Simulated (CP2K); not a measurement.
# GFN2-xTB run of C2H7NSi (SMILES C=N[SiH2]C)

What is the vertical ionisation energy of C2H7NSi at GFN2-xTB? 

The calculation is run with CP2K 2026.2.

3 further runs of the same task are left out: 1 that didn't finish, 2 set aside as unsound or not needed. Runs told in other sessions of the task aren't counted.

**1. The system as given**

C2H7NSi has 11 atoms, charge 0, and is taken as a singlet. SMILES: `C=N[SiH2]C`. The coordinates come from a PBE0-D4/def2-TZVP relaxation. This is one conformer, not always the lowest.

Bond lengths: C1–N2 1.257 Å, N2–Si3 1.747 Å, Si3–C4 1.862 Å, C1–H5 1.097 Å, C1–H6 1.103 Å, Si3–H7 1.497 Å, Si3–H8 1.486 Å, C4–H9 1.092 Å, C4–H10 1.093 Å, C4–H11 1.092 Å. Some angles: C1–N2–Si3 124.0°, N2–Si3–C4 108.8°, N2–C1–H5 120.4°, N2–C1–H6 124.2°, N2–Si3–H7 110.9°, N2–Si3–H8 106.9°, C4–Si3–H7 110.6°, C4–Si3–H8 110.8°, Si3–C4–H9 110.4°, Si3–C4–H10 110.6°.

**2. A single-point energy at GFN2-xTB**

Contents of calc.inp:

```
&GLOBAL
 PROJECT calc
 RUN_TYPE ENERGY
 PRINT_LEVEL MEDIUM
&END GLOBAL

&FORCE_EVAL
 METHOD QS
 &DFT
  &QS
   METHOD XTB
   EPS_DEFAULT 1.0E-10
   &XTB
    GFN_TYPE TBLITE
    &TBLITE
     METHOD GFN2
    &END TBLITE
    CHECK_ATOMIC_CHARGES F
   &END XTB
  &END QS
  &POISSON
   PERIODIC NONE
   POISSON_SOLVER ANALYTIC
  &END POISSON
  ! SCF settings
  &SCF
   SCF_GUESS ATOMIC
   EPS_SCF 1.0E-06
   MAX_SCF 150
   ADDED_MOS 2
   &DIAGONALIZATION
    ALGORITHM STANDARD
   &END DIAGONALIZATION
   &MIXING
    METHOD DIRECT_P_MIXING
    ALPHA 0.4
   &END MIXING
   &SMEAR ON
    METHOD FERMI_DIRAC
    ELECTRONIC_TEMPERATURE [K] 300
   &END SMEAR
  &END SCF
  &PRINT
   &MOMENTS
    PERIODIC F
    REFERENCE COM
    MAX_MOMENT 1
   &END MOMENTS
   &MO ON
    ENERGIES T
    OCCUPATION_NUMBERS T
    NDIGITS 6
    &EACH
     QS_SCF 0
    &END EACH
    ADD_LAST NUMERIC
   &END MO
   &HIRSHFELD OFF
   &END HIRSHFELD
  &END PRINT
 &END DFT
 &SUBSYS
  &CELL
   ABC 13.6 15.3 13.5
   PERIODIC NONE
  &END CELL
  &COORD
   SCALED T
   C    0.43029779   0.60919608   0.53145926
   N    0.43130515   0.54216340   0.47765926
   Si   0.45853309   0.43730065   0.52090370
   C    0.56498897   0.39362745   0.44974815
   H    0.41305515   0.67336601   0.49965185
   H    0.44595221   0.60896078   0.61160741
   H    0.48089338   0.43868627   0.62949630
   H    0.36947426   0.38292810   0.50431111
   H    0.54887868   0.39367974   0.37050370
   H    0.58147426   0.32663399   0.47236296
   H    0.63052574   0.43341830   0.46217037
  &END COORD
 &END SUBSYS
&END FORCE_EVAL
```

The run is started by

```bash
$ OMP_NUM_THREADS=1 cp2k.psmp -i calc.inp -o calc.out
```

Log:

```text
CP2K| version string:                                       CP2K version 2026.2
[...]
 GLOBAL| Method name                                                        CP2K
[...]
 GLOBAL| Run type                                                         ENERGY
[...]
                             - Atoms:                                         11
[...]
                             - Spherical basis functions:                     28
[...]
 Number of electrons:                                                         24
[...]
  *** SCF run converged in    17 steps ***
[...]
  Fermi energy:                                                -0.29986382106077
[...]
 TB_DIPOLE| Moment [Debye]         -0.04457552       0.18027551       0.58097903
 TB_DIPOLE| Derivative [a.u.]       0.00000000       0.00000000       0.00000000
[...]
 ENERGY| Total FORCE_EVAL ( QS ) energy [hartree]            -12.472436420920761
[...]
```

Wall time 1.1 s (1 thread of AMD EPYC 7B13 (Zen 3), shared host); peak memory 0.26 GiB.

**3. The doublet cation at the same level**

Contents of job.inp:

```
&GLOBAL
    PROJECT job
    RUN_TYPE ENERGY
    PRINT_LEVEL MEDIUM
&END GLOBAL

&FORCE_EVAL
    METHOD QS
    &DFT
        CHARGE 1
        MULTIPLICITY 2
        UKS T
        ! Quickstep
        &QS
            METHOD XTB
            EPS_DEFAULT 1.0E-10
            &XTB
                GFN_TYPE TBLITE
                &TBLITE
                    METHOD GFN2
                &END TBLITE
                CHECK_ATOMIC_CHARGES F
            &END XTB
        &END QS
        &POISSON
            PERIODIC NONE
            POISSON_SOLVER ANALYTIC
        &END POISSON
        &SCF
            SCF_GUESS ATOMIC
            EPS_SCF 1.0E-06
            MAX_SCF 150
            ADDED_MOS 2
            &DIAGONALIZATION
                ALGORITHM STANDARD
            &END DIAGONALIZATION
            &MIXING
                METHOD DIRECT_P_MIXING
                ALPHA 0.4
            &END MIXING
            &SMEAR ON
                METHOD FERMI_DIRAC
                ELECTRONIC_TEMPERATURE [K] 300
                FIXED_MAGNETIC_MOMENT 1.0
            &END SMEAR
        &END SCF
        &PRINT
            &MOMENTS
                PERIODIC F
                REFERENCE COM
                MAX_MOMENT 1
            &END MOMENTS
            &MO ON
                ENERGIES T
                OCCUPATION_NUMBERS T
                NDIGITS 6
                &EACH
                    QS_SCF 0
                &END EACH
                ADD_LAST NUMERIC
            &END MO
            &HIRSHFELD OFF
            &END HIRSHFELD
        &END PRINT
    &END DFT
    ! structure
    &SUBSYS
        &CELL
            ABC [angstrom] 13.6 15.3 13.5
            PERIODIC NONE
        &END CELL
        &COORD
            SCALED T
            C    0.43029779   0.60919608   0.53145926
            N    0.43130515   0.54216340   0.47765926
            Si   0.45853309   0.43730065   0.52090370
            C    0.56498897   0.39362745   0.44974815
            H    0.41305515   0.67336601   0.49965185
            H    0.44595221   0.60896078   0.61160741
            H    0.48089338   0.43868627   0.62949630
            H    0.36947426   0.38292810   0.50431111
            H    0.54887868   0.39367974   0.37050370
            H    0.58147426   0.32663399   0.47236296
            H    0.63052574   0.43341830   0.46217037
        &END COORD
    &END SUBSYS
&END FORCE_EVAL
```

The run is started by

```bash
$ OMP_NUM_THREADS=1 cp2k.psmp -i job.inp -o job.out
```

Log:

```text
CP2K| version string:                                       CP2K version 2026.2
[...]
 GLOBAL| Method name                                                        CP2K
[...]
 GLOBAL| Run type                                                         ENERGY
[...]
                             - Atoms:                                         11
[...]
                             - Spherical basis functions:                     28
[...]
 Number of electrons:                                                         12
[...]
  *** SCF run converged in    43 steps ***
[...]
  Fermi energy:                                                -0.56855240747831
[...]
 TB_DIPOLE| Moment [Debye]          0.02244834       1.05414646       1.53892490
 TB_DIPOLE| Derivative [a.u.]       0.00000000       0.00000000       0.00000000
[...]
 ENERGY| Total FORCE_EVAL ( QS ) energy [hartree]            -11.981942581344601
[...]
```

Run time: 1.3 s. Hardware: 1 thread of AMD EPYC 7B13 (Zen 3), shared host; peak memory 0.26 GiB.

**4. What came out**

At GFN2-xTB:

| quantity | value |
| --- | --- |
| singlet C2H7NSi: total energy | -12.47244 Eh |
| singlet C2H7NSi: dipole moment (from atomic charges alone) | 0.61 D |
| singlet C2H7NSi: HOMO energy | -10.10 eV |
| singlet C2H7NSi: LUMO energy | -7.26 eV |
| singlet C2H7NSi: HOMO–LUMO gap | 2.83 eV |
| singlet C2H7NSi: dispersion energy | -15.03 kJ/mol |
| doublet cation: total energy | -11.98194 Eh |
| doublet cation: HOMO energy (highest over α and β) | -16.46 eV |
| doublet cation: LUMO energy (lowest over α and β) | -16.34 eV |
| doublet cation: dispersion energy | -11.58 kJ/mol |
| vertical ionisation energy (to the doublet cation) | 13.347 eV |

What this shows: The vertical ionisation energy comes to 13.35 eV (1288 kJ/mol). xTB total energies overstate such differences by several eV unless an empirical shift is taken off; none is applied here. The dipole (singlet C2H7NSi) comes from point charges on the atoms alone, without atomic dipoles, so it is partial.
